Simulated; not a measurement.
# Cd2HgO3: the cost of one run

Computed with an electronic-structure code (DFT PBE, scalar-relativistic, plane waves, PAW, unless a step's input says otherwise).

### 1 The structure to begin with

Symmetry: C2/m, No. 12, monoclinic system. Conventional cell: a = 6.036 Å, b = 3.483 Å, c = 9.234 Å, α = 90.00°, β = 102.90°, γ = 90.00°. Cd (site symmetry m) is surrounded by 6 O at 2.32 to 2.42 Å. Hg (site symmetry 2/m) is surrounded by 2 O at 1.99 Å. O (site symmetry m) has 1 Hg at 1.99 Å and 3 Cd at 2.32 to 2.33 Å in its first shell of neighbours. O (site symmetry 2/m) has 6 Cd at 2.42 Å in its first shell of neighbours.

Cell or atoms stand a little off a more symmetric structure (R-3m at a tolerance of 0.3 Å), so results at this geometry aren't those of that ideal crystal.

Coordinates:

```
Cd Hg O
1.0
     3.01772   -1.74152    0.01694
     3.01772    1.74152    0.01694
    -2.11252    0.00000    8.98945
Cd Hg O
2 1 3
Direct
  0.21738 0.21738 0.14885
  0.78262 0.78262 0.85115
  0.00000 0.00000 0.50000
  0.92850 0.92850 0.27838
  0.50000 0.50000 0.00000
  0.07150 0.07150 0.72162
```

It is the end of an earlier relaxation with the same method, from a generated guess; it is a trial structure. At a tolerance of 0.05 Å it has space group C2/m (No. 12); it has 15.77 Å³/atom, an uncorrected energy of -0.80 eV/atom over the elements.

### 2 Bands, states and charges

File input.yaml:

```yaml
crystal:
  lattice:
    - [3.0177170145, -1.7415173311, 0.0169357458]
    - [3.0177170145, 1.7415173311, 0.0169357458]
    - [-2.1125189365, 0.0, 8.9894500348]
  atoms:
    - { symbol: Cd, position: [0.217381714, 0.217381714, 0.1488504869] }
    - { symbol: Cd, position: [0.782618286, 0.782618286, 0.8511495131] }
    - { symbol: Hg, position: [0.0, 0.0, 0.5] }
    - { symbol: O, position: [0.9284979661, 0.9284979661, 0.2783828473] }
    - { symbol: O, position: [0.5, 0.5, 0.0] }
    - { symbol: O, position: [0.0715020339, 0.0715020339, 0.7216171527] }
basis:
  ecutwfc: 420
kpoints:
  mp_grid: { grid: [12, 12, 4] }
  band_path:
    path:
      - [[0.0, 0.0, 0.0], [-0.33762718, 0.33762718, 0.0]]
      - [[-0.66237282, -0.33762718, 0.0], [-0.5, -0.5, 0.0], [0.0, 0.0, 0.0], [-0.5, -0.5, 0.5], [-0.6751619, -0.3248381, 0.5]]
      - [[-0.3248381, 0.3248381, 0.5], [0.0, 0.0, 0.5], [0.0, 0.0, 0.0]]
      - [[-0.5, 0.0, 0.5], [0.0, 0.0, 0.0], [-0.5, 0.0, 0.0]]
    npoints: 14
hamiltonian:
  xc: pbe
scf:
  occupations: { method: gaussian, width: 0.1 }
  n_extra_bands: 15
output:
  forces: true
  stress: true
  eigenvalues: true
  populations: true
  dos: { projected: true, de: 0.02, nscf_kmesh: { grid: [15, 15, 5] } }
  bader: true
  write_density: true
  write_potential: true
  elf: true
  volumetric_format: npy
```

Launch:

```sh
dft run input.yaml --threads 4 --pin off --max-ram 8192MiB --backend cpu --events-out ev --progress --plain --runs-dir out
```

What time and memory should one allow on 4 threads of Intel Xeon Platinum 8375C at 2.90GHz (Ice Lake), shared host?

About 32 s, with a peak of 1.2 GiB.
